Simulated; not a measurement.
# Alloy of GaSb and InAs (28 of 32 Ga sites, 28 of 32 Sb sites exchanged), 64 atoms

How does this alloy cell relax, and what gap do PBEsol give?

Program: an electronic-structure code, PAW, plane waves. These are calculated values, not measurements.

### Step 1. Starting point

64 atoms (28 In, 4 Ga, 28 As, 4 Sb); a = 12.181 Å, b = 12.181 Å, c = 12.181 Å, α = 90.00°, β = 90.00°, γ = 90.00°. All atoms were shaken off their sites by about 0.02 Å along each axis.

Plan of the steps: (2) PBEsol cell relaxation at the single k point (¼, ¼, ¼), on 1 × NVIDIA GB300 Max-Q with 8 threads of Arm Neoverse-V2.

### Step 2. PBEsol relaxation of the cell and the positions

The input, in.yaml:

```yaml
crystal:
  lattice:
    - [12.180928, 0.000000, 0.000000]
    - [0.000000, 12.180928, 0.000000]
    - [0.000000, 0.000000, 12.180928]
  atoms:
    - { symbol: In, position: [0.999151, 0.998573, 0.000300] }
    - { symbol: In, position: [0.001587, 0.001348, 0.501494] }
    - { symbol: In, position: [0.999837, 0.497415, 0.999401] }
    - { symbol: In, position: [0.999156, 0.497827, 0.499290] }
    - { symbol: In, position: [0.501278, 0.002753, 0.000878] }
    - { symbol: In, position: [0.496644, 0.999919, 0.501530] }
    - { symbol: In, position: [0.498627, 0.502014, 0.998631] }
    - { symbol: In, position: [0.251234, 0.250530, 0.999791] }
    - { symbol: In, position: [0.248216, 0.252061, 0.499009] }
    - { symbol: In, position: [0.249320, 0.750874, 0.001560] }
    - { symbol: In, position: [0.251827, 0.749090, 0.497286] }
    - { symbol: In, position: [0.749562, 0.248782, 0.000685] }
    - { symbol: In, position: [0.748874, 0.249767, 0.500556] }
    - { symbol: In, position: [0.748989, 0.749791, 0.998607] }
    - { symbol: In, position: [0.248650, 0.997974, 0.248550] }
    - { symbol: In, position: [0.249324, 0.998419, 0.751727] }
    - { symbol: In, position: [0.252135, 0.498095, 0.253317] }
    - { symbol: In, position: [0.250313, 0.498998, 0.748092] }
    - { symbol: In, position: [0.749990, 0.000908, 0.252436] }
    - { symbol: In, position: [0.749282, 0.000948, 0.751213] }
    - { symbol: In, position: [0.750417, 0.500914, 0.249259] }
    - { symbol: In, position: [0.999446, 0.252213, 0.249971] }
    - { symbol: In, position: [0.002476, 0.251683, 0.750309] }
    - { symbol: In, position: [0.998840, 0.747631, 0.249045] }
    - { symbol: In, position: [0.999646, 0.749607, 0.751644] }
    - { symbol: In, position: [0.504102, 0.248030, 0.248147] }
    - { symbol: In, position: [0.501631, 0.250994, 0.747893] }
    - { symbol: In, position: [0.501137, 0.751899, 0.249559] }
    - { symbol: Ga, position: [0.499647, 0.498045, 0.502331] }
    - { symbol: Ga, position: [0.748265, 0.748597, 0.502654] }
    - { symbol: Ga, position: [0.751239, 0.499143, 0.750350] }
    - { symbol: Ga, position: [0.499652, 0.751885, 0.750512] }
    - { symbol: As, position: [0.125245, 0.126305, 0.124258] }
    - { symbol: As, position: [0.126431, 0.123432, 0.622658] }
    - { symbol: As, position: [0.124242, 0.627116, 0.128710] }
    - { symbol: As, position: [0.125279, 0.625477, 0.624952] }
    - { symbol: As, position: [0.628644, 0.123942, 0.124864] }
    - { symbol: As, position: [0.623580, 0.125473, 0.626439] }
    - { symbol: As, position: [0.625293, 0.626349, 0.126098] }
    - { symbol: As, position: [0.375245, 0.375071, 0.121266] }
    - { symbol: As, position: [0.375345, 0.374254, 0.624970] }
    - { symbol: As, position: [0.374966, 0.875322, 0.126353] }
    - { symbol: As, position: [0.377670, 0.871379, 0.629173] }
    - { symbol: As, position: [0.877853, 0.376033, 0.125405] }
    - { symbol: As, position: [0.875494, 0.373685, 0.624374] }
    - { symbol: As, position: [0.875163, 0.873039, 0.125812] }
    - { symbol: As, position: [0.376135, 0.125981, 0.378080] }
    - { symbol: As, position: [0.376469, 0.126679, 0.875968] }
    - { symbol: As, position: [0.374653, 0.624275, 0.375031] }
    - { symbol: As, position: [0.376133, 0.624162, 0.873417] }
    - { symbol: As, position: [0.876023, 0.123187, 0.377295] }
    - { symbol: As, position: [0.876287, 0.126409, 0.874317] }
    - { symbol: As, position: [0.875450, 0.624617, 0.875457] }
    - { symbol: As, position: [0.122969, 0.375501, 0.375391] }
    - { symbol: As, position: [0.126600, 0.376470, 0.878988] }
    - { symbol: As, position: [0.126474, 0.875363, 0.378459] }
    - { symbol: As, position: [0.124284, 0.874504, 0.872970] }
    - { symbol: As, position: [0.624563, 0.372072, 0.373664] }
    - { symbol: As, position: [0.621795, 0.374209, 0.879792] }
    - { symbol: As, position: [0.622991, 0.871581, 0.875613] }
    - { symbol: Sb, position: [0.627121, 0.627235, 0.624841] }
    - { symbol: Sb, position: [0.875838, 0.875005, 0.623843] }
    - { symbol: Sb, position: [0.877675, 0.625476, 0.375830] }
    - { symbol: Sb, position: [0.624829, 0.872972, 0.372498] }
  symmetry: { detect: false }
kpoints:
  mp_grid: { grid: [1, 1, 1], shift: [0.25, 0.25, 0.25] }
hamiltonian:
  xc: pbesol
scf:
  occupations: { method: fermi_dirac, width: 0.01 }
relax:
  f_tol: 0.03
  max_steps: 80
  escape_saddle: false
  adjacent_minimum: "off"
  cell: { fix: [shape] }
output:
  forces: true
  eigenvalues: true
  populations: true
```

Run with:

```sh
$ dft run in.yaml --threads 8 --pin off --max-ram 118750MiB --runs-dir r --events-out ev --progress --plain --backend cuda --devices 0,
```

The log of this run was not kept. Its report gave:

```tsv
item	value
plane waves	35513
k points	1
bands	538
electrons	896
SCF iterations of the last step	5
free energy (eV)	-330092.9954
E at zero smearing (eV)	-330092.9954
Fermi energy (eV)	7.822
largest force (eV/Å)	0.029 on atom 61
pressure (GPa)	0.00
```

It took 11 s on 1 × NVIDIA GB300 Max-Q with 8 threads of Arm Neoverse-V2, shared host; peak host memory 2.5 GiB.

Recorded steps of the relaxation (solves on a freshly chosen basis count as rows, and their energies jump a little):

```tsv
accepted step	energy change (eV)	largest force component (eV/Å)	SCF cycles	pressure (GPa)
1	0.000	1.476	9	0.33
2	-1.358	0.673	7	-0.28
3	-1.652	0.102	6	0.01
4	-1.658	0.028	6	0.00
5	-1.657	0.028	5	0.00
```

Largest shifts, less the median shift:

```tsv
atom	shift (Å)	dx	dy	dz
As59	0.187	0.123	0.077	-0.118
As58	0.155	-0.098	0.083	0.085
In24	0.153	0.091	0.108	-0.059
As45	0.150	-0.069	0.057	0.121
As53	0.147	-0.080	-0.111	-0.054
In28	0.142	-0.074	-0.117	-0.030
In19	0.139	0.080	0.061	-0.095
In4	0.132	0.049	-0.036	0.117
```

|  | before | after | change |
| --- | --- | --- | --- |
| a (Å) | 12.181 | 12.177 | -0.04 % |
| b (Å) | 12.181 | 12.177 | -0.04 % |
| c (Å) | 12.181 | 12.177 | -0.04 % |
| volume (Å³/atom) | 28.240 | 28.209 | -0.11 % |

Bond lengths by pair after relaxation (within a distance cut, which drops stretched bonds):

```tsv
pair	count	mean (Å)	spread (Å)	least	most
As–Ga	9	2.486	0.006	2.477	2.491
As–In	103	2.638	0.011	2.609	2.662
Ga–Sb	7	2.639	0.033	2.605	2.677
In–Sb	9	2.777	0.006	2.772	2.786
```

Top filled level 7.334 eV, lowest empty level 8.308 eV: 0.97 eV apart at the single k point (¼, ¼, ¼).

### Step 3. Outcome

| level | time | top filled to lowest empty (eV) |
| --- | --- | --- |
| PBEsol, relaxation | 11 s (GPU) | 0.97 |

| quantity | value |
| --- | --- |
| relaxation | 5 recorded steps, 1.66 eV gained |
| largest shift | 0.19 Å (As59) |
| relaxed cell | a = 12.177 Å, b = 12.177 Å, c = 12.177 Å, α = 90.00°, β = 90.00°, γ = 90.00° |
| mean bonds | As–Ga 2.486, As–In 2.638, Ga–Sb 2.639, In–Sb 2.777 Å |

**In words.** The relaxation lowers the energy by 1.66 eV; the largest shift is 0.19 Å (As59), while the volume changes by -0.1 %. The mean lengths of the listed bonds run from As–Ga 2.49 Å to In–Sb 2.78 Å. No spin–orbit coupling is included; with elements this heavy it would shift the edges. With one k point the spacing samples only the states that fold onto it, so it can exceed the gap over the zone.
